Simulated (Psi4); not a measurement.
# GeCNClF (SMILES N#[C][Ge]([F])[Cl]) at UBP86/def2-QZVPP (density fitting, sweep point 6)

Aim: the vertical doublet–quartet gap of GeCNClF at UBP86/def2-QZVPP (density fitting, sweep point 6), from 2 runs. The job is set up through a Python script.

The calculation is run with Psi4 1.11.

**1. The structure to begin with**

GeCNClF: 5 atoms, total charge 0, spin state doublet. As SMILES, `N#[C][Ge]([F])[Cl]`. The coordinates come from a PBE0-D4/def2-TZVP relaxation.

Bond lengths: N1–C2 1.153 Å, C2–Ge3 1.929 Å, Ge3–F4 1.725 Å, Ge3–Cl5 2.128 Å. Angles: N1–C2–Ge3 173.2°, C2–Ge3–F4 104.9°, C2–Ge3–Cl5 108.6°, F4–Ge3–Cl5 108.1°.

**2. The energy at UBP86/def2-QZVPP (density fitting, sweep point 6)**

The input, job.py:

```python
import psi4

psi4.set_memory(1600000000)
psi4.set_num_threads(1)
psi4.set_output_file('cclfgen.out', False)

mol = psi4.geometry("""
0 2
N      1.169800    -1.332900     1.557000
C      0.647700    -0.755000     0.707300
Ge    -0.063200     0.127200    -0.853400
F     -1.722100    -0.343000    -0.913400
Cl     0.017500     2.230100    -0.539000
symmetry c1
""")

psi4.set_options({
    'basis': 'def2-QZVPP',
    'reference': 'uks',
    'puream': True,
    'scf_type': 'df',
    'dft_radial_points': 99,
    'dft_spherical_points': 590,
    'maxiter': 100,
})

E = psi4.energy('bp86', molecule=mol)
print('E =', round(E, 9))
for k, v in sorted(psi4.core.scalar_variables().items()):
    print(f'{k:45s} {v:18.10f}')
```

Command:

```bash
python job.py
```

cclfgen.out:

```text
[...]
  Running in c1 symmetry.
[...]
  Nuclear repulsion =  409.391810612873996
[...]
  Multiplicity = 2
[...]
  Nalpha       = 36
  Nbeta        = 35
[...]
    Number of basis functions: 330
[...]
   @DF-UKS iter   1: -2728.18777055328928   -1.20928e+00   1.15398e-02 DIIS/ADIIS
[...]
   @DF-UKS iter  13: -2730.40749916470531   -1.64406e-07   6.91148e-07 DIIS
[...]
   @S^2 Observed:                7.515640356E-01
[...]
    Orbital Energies [Eh]
    ---------------------
    Alpha Occupied:
       1A   -397.267498     2A   -100.761113     3A    -49.266873
       4A    -43.880308     5A    -43.879174     6A    -43.879006
       7A    -24.300299     8A    -14.038849     9A     -9.960505
      10A     -9.225908    11A     -7.047718    12A     -7.040456
      13A     -7.039624    14A     -6.063057    15A     -4.280206
      16A     -4.278047    17A     -4.277437    18A     -1.202331
      19A     -1.188502    20A     -1.187105    21A     -1.185978
      22A     -1.184825    23A     -1.087365    24A     -0.861117
      25A     -0.795611    26A     -0.580327    27A     -0.464810
      28A     -0.428867    29A     -0.404986    30A     -0.385123
      31A     -0.356382    32A     -0.350789    33A     -0.343717
      34A     -0.335664    35A     -0.328888    36A     -0.259265
[...]
  @DF-UKS Final Energy: -2730.40749916470531
   => Energetics <=
    Nuclear Repulsion Energy =            409.3918106128739964
    One-Electron Energy =               -4609.1727522714636507
    Two-Electron Energy =                1599.7379526855902441
    DFT Exchange-Correlation Energy =    -130.3645101917057616
    Empirical Dispersion Energy =           0.0000000000000000
    VV10 Nonlocal Energy =                  0.0000000000000000
    Total Energy =                      -2730.4074991647053139
  UHF NO Occupations:
  HONO-2 :   34  A 1.9999062
  HONO-1 :   35  A 1.9995403
[...]
 Multipole Moments:
 ------------------------------------------------------------------------------------
     Multipole            Electronic (a.u.)      Nuclear  (a.u.)        Total (a.u.)
 ------------------------------------------------------------------------------------
 L = 1.  Multiply by 2.5417464519 to convert [e a0] to [Debye]
 Dipole X            :         -1.1665082            1.2758956            0.1093874
 Dipole Y            :         -0.5572152            0.9737854            0.4165703
 Dipole Z            :         -5.2333649            4.3130105           -0.9203544
 Magnitude           :                                                    1.0161440
[...]
```

The script printed:

```text
E = -2730.407499165
CURRENT ENERGY                                  -2730.4074991647
CURRENT REFERENCE ENERGY                        -2730.4074991647
DD SOLVATION ENERGY                                 0.0000000000
DFT FUNCTIONAL TOTAL ENERGY                     -2730.4074991647
DFT TOTAL ENERGY                                -2730.4074991647
DFT VV10 ENERGY                                     0.0000000000
DFT XC ENERGY                                    -130.3645101917
GRID ELECTRONS ALPHA                               36.0000003077
GRID ELECTRONS BETA                                35.0000003297
GRID ELECTRONS TOTAL                               71.0000006375
NUCLEAR REPULSION ENERGY                          409.3918106129
ONE-ELECTRON ENERGY                             -4609.1727522715
PCM POLARIZATION ENERGY                             0.0000000000
PE ENERGY                                           0.0000000000
SCF ITERATION ENERGY                            -2730.4074991647
SCF ITERATIONS                                     13.0000000000
SCF TOTAL ENERGY                                -2730.4074991647
TWO-ELECTRON ENERGY                              1599.7379526856
XC GRID RADIAL POINTS                              99.0000000000
XC GRID SPHERICAL POINTS                          590.0000000000
XC GRID TOTAL POINTS                           279325.0000000000
```

Wall time 43 s (1 thread of Intel Xeon 6975P-C (Granite Rapids), shared host); peak memory 1.3 GiB.

**3. The quartet at the same level**

The input, cclfgen.py:

```python
import psi4

psi4.set_memory(1600000000)
psi4.set_num_threads(1)
psi4.set_output_file('run.log', False)

molecule = psi4.geometry("""
0 4
N      1.169800    -1.332900     1.557000
C      0.647700    -0.755000     0.707300
Ge    -0.063200     0.127200    -0.853400
F     -1.722100    -0.343000    -0.913400
Cl     0.017500     2.230100    -0.539000
symmetry c1
""")

psi4.set_options({
    'basis': 'def2-QZVPP',
    'reference': 'uks',
    'puream': True,
    'scf_type': 'df',
    'dft_radial_points': 99,
    'dft_spherical_points': 590,
    'maxiter': 100,
})

e_tot, wfn = psi4.energy("BP86", return_wfn=True)
print('E =', round(e_tot, 9))
```

Command:

```bash
python cclfgen.py
```

run.log:

```text
[...]
  Running in c1 symmetry.
[...]
  Nuclear repulsion =  409.391810612873996
[...]
  Multiplicity = 4
[...]
  Nalpha       = 37
  Nbeta        = 34
[...]
    Number of basis functions: 330
[...]
   @DF-UKS iter   1: -2727.28348517185350   -3.04994e-01   1.18943e-02 ADIIS/DIIS
[...]
   @DF-UKS iter  25: -2730.18891242920790   -8.00569e-07   8.33973e-07 DIIS
[...]
   @S^2 Observed:                3.754886647E+00
[...]
    Orbital Energies [Eh]
    ---------------------
    Alpha Occupied:
       1A   -397.247457     2A   -100.771270     3A    -49.246745
       4A    -43.860511     5A    -43.859089     6A    -43.858513
       7A    -24.287189     8A    -14.061678     9A     -9.991107
      10A     -9.235997    11A     -7.056512    12A     -7.052932
      13A     -7.049475    14A     -6.043632    15A     -4.261698
      16A     -4.258389    17A     -4.257414    18A     -1.183586
      19A     -1.169704    20A     -1.168789    21A     -1.166687
      22A     -1.165291    23A     -1.073965    24A     -0.917536
      25A     -0.805279    26A     -0.576557    27A     -0.463729
      28A     -0.430750    29A     -0.407118    30A     -0.396977
      31A     -0.386105    32A     -0.376928    33A     -0.361688
      34A     -0.349053    35A     -0.341871    36A     -0.255381
[...]
  @DF-UKS Final Energy: -2730.18891242920790
   => Energetics <=
    Nuclear Repulsion Energy =            409.3918106128739964
    One-Electron Energy =               -4609.2176680401644262
    Two-Electron Energy =                1600.0241934443429273
    DFT Exchange-Correlation Energy =    -130.3872484462604007
    Empirical Dispersion Energy =           0.0000000000000000
    VV10 Nonlocal Energy =                  0.0000000000000000
    Total Energy =                      -2730.1889124292079032
  UHF NO Occupations:
  HONO-2 :   35  A 1.0000000
  HONO-1 :   36  A 1.0000000
[...]
 Multipole Moments:
 ------------------------------------------------------------------------------------
     Multipole            Electronic (a.u.)      Nuclear  (a.u.)        Total (a.u.)
 ------------------------------------------------------------------------------------
 L = 1.  Multiply by 2.5417464519 to convert [e a0] to [Debye]
 Dipole X            :         -1.0134283            1.2758956            0.2624673
 Dipole Y            :         -0.4230180            0.9737854            0.5507674
 Dipole Z            :         -4.9156285            4.3130105           -0.6026180
 Magnitude           :                                                    0.8575443
[...]
```

The script printed:

```text
E = -2730.188912429
```

Run time: 77 s. Hardware: 1 thread of Intel Xeon 6975P-C (Granite Rapids), shared host; peak memory 1.3 GiB.

**4. Outcome**

At UBP86/def2-QZVPP (density fitting, sweep point 6):

```
                                        quantity           value
                           doublet: total energy  -2730.40750 Eh
                          doublet: dipole moment          2.58 D
     doublet: HOMO energy (highest over α and β)        -7.05 eV
      doublet: LUMO energy (lowest over α and β)        -5.90 eV
                                   doublet: ⟨S²⟩           0.752
                           quartet: total energy  -2730.18891 Eh
                          quartet: dipole moment          2.18 D
     quartet: HOMO energy (highest over α and β)        -3.44 eV
                                   quartet: ⟨S²⟩           3.755
vertical energy of the quartet above the doublet        5.948 eV
```

At this shape the quartet lies 5.95 eV (574 kJ/mol) above the doublet.
